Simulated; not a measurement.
**HF/3-21G run of As4 (arsenic tetramer)**

Aim: the vertical singlet–triplet gap of As4 (arsenic tetramer) at HF/3-21G, from 2 runs. 

Program for the calculation: unnamed code.

24 further runs of the same task are left out: 7 that didn't finish, 17 set aside as unsound or not needed. Runs told in other sessions of the task aren't counted.

## 1. Starting point

The species is As4 (4 atoms), meant as a singlet with charge 0. As SMILES, `[As]12[As]3[As]1[As]23`. Geometry: relaxed at PBE0-D4/def2-TZVP.

Bond lengths: As1–As2 2.424 Å, As1–As3 2.424 Å, As2–As3 2.424 Å, As1–As4 2.424 Å, As2–As4 2.424 Å, As3–As4 2.424 Å. Some angles: As1–As2–As3 60.0°, As1–As2–As4 60.0°, As3–As2–As4 60.0°, As2–As1–As3 60.0°, As2–As1–As4 60.0°, As3–As1–As4 60.0°, As1–As3–As2 60.0°, As1–As3–As4 60.0°, As2–As3–As4 60.0°, As1–As4–As2 60.0°.

## 2. A single-point energy at HF/3-21G

Input file in.yaml:

```yaml
crystal:
  periodic: [false, false, false]
  atoms:
    - {symbol: As, position_ang: [0.408230, -1.037610, 0.980150]}
    - {symbol: As, position_ang: [-0.244980, 1.281220, 0.708840]}
    - {symbol: As, position_ang: [-1.243230, -0.430680, -0.687660]}
    - {symbol: As, position_ang: [1.079970, 0.187070, -1.001320]}
basis:
  gaussian:
    orbitals: 3-21G-spherical.json
hamiltonian:
  xc: hf
accuracy: high
output:
  orbitals: {seedname: orbitals}
```

The basis set 3-21G is read from a file made from the Basis Set Exchange's data (not shown).

Started as:

```
$ dft run in.yaml --threads 1 --pin off --max-ram 3480MiB --events-out events.jsonl --progress --plain --runs-dir runs
```

The log of the run:

```text
Warning: RAYON_NUM_THREADS=1 ignored (pool sized by the plan → 1); use --threads N
Functional definition: HF
  name "HF"
  exchange = exact_x
  correlation = 0
1424 factors; integrals over basis functions are off by at most 3.9e-9 eV
mean field evaluation 1: about -242009.5795 eV, gradient 1.2e1 eV
mean field evaluation 2: about -242009.6254 eV, gradient 1.2e1 eV
mean field evaluation 4: about -242010.2797 eV, gradient 6.5e-1 eV
mean field evaluation 8: about -242010.2879 eV, gradient 1.4e-5 eV
mean field -242010.28789099 eV, -8893.7140395290 hartree, gradient 9.1e-8 eV, S^2 0.000000; 0 other end points of the search recorded, 0 dependent functions left out
reference -242010.28789099 eV, -8893.7140395290 hartree; 66, 66 occupied and 22, 22 virtual orbitals, 1424 factors
Total energy: -242010.28789099 eV, -8893.7140395290 hartree
```

Run time: 2 s. Hardware: 1 thread of Intel Xeon Platinum 8559C (Emerald Rapids), shared host; peak memory 0.33 GiB.

## 3. The triplet, same level

Input file molecule.yaml:

```yaml
crystal:
  periodic: [false, false, false]
  atoms:
    - symbol: As
      position_ang: [0.408230, -1.037610, 0.980150]
    - symbol: As
      position_ang: [-0.244980, 1.281220, 0.708840]
    - symbol: As
      position_ang: [-1.243230, -0.430680, -0.687660]
    - symbol: As
      position_ang: [1.079970, 0.187070, -1.001320]
basis:
  gaussian:
    orbitals: 3-21G-spherical.json
accuracy: high
output:
  orbitals: {seedname: orbitals}
magnetization:
  spin_polarized: true
  initial_magnetization: 2
hamiltonian:
  xc: hf
```

The basis set 3-21G is read from a file made from the Basis Set Exchange's data (not shown).

Started as:

```
$ dft run molecule.yaml --threads 1 --pin off --max-ram 3480MiB --events-out events.jsonl --progress --plain --runs-dir runs
```

The log of the run, shortened:

```text
Warning: RAYON_NUM_THREADS=1 ignored (pool sized by the plan → 1); use --threads N
[... 2 set-up lines as earlier in the session ...]
[...]
1424 factors; integrals over basis functions are off by at most 3.9e-9 eV
[...]
mean field -242006.65369668 eV, -8893.5804853515 hartree, gradient 6.1e-8 eV, S^2 2.142924; 10 other end points of the search recorded, 0 dependent functions left out
reference -242006.65369668 eV, -8893.5804853515 hartree; 67, 65 occupied and 21, 23 virtual orbitals, 1424 factors
Total energy: -242006.65369668 eV, -8893.5804853515 hartree
```

Run time: 44 s. Hardware: 1 thread of Intel Xeon Platinum 8559C (Emerald Rapids), shared host; peak memory 0.59 GiB.

## 4. Outcome

At HF/3-21G:

```
                                        quantity           value
                           singlet: total energy  -8893.71404 Eh
                            singlet: HOMO energy        -9.34 eV
                            singlet: LUMO energy         1.68 eV
                          singlet: HOMO–LUMO gap        11.02 eV
                           triplet: total energy  -8893.58049 Eh
     triplet: HOMO energy (highest over α and β)        -6.05 eV
      triplet: LUMO energy (lowest over α and β)        -1.73 eV
                                   triplet: ⟨S²⟩           2.143
vertical energy of the triplet above the singlet        3.634 eV
```

What this shows: At this shape the triplet lies 3.63 eV (351 kJ/mol) above the singlet. ⟨S²⟩ (triplet) is 2.14 where a pure triplet has 2.00: the reference is spin-contaminated.
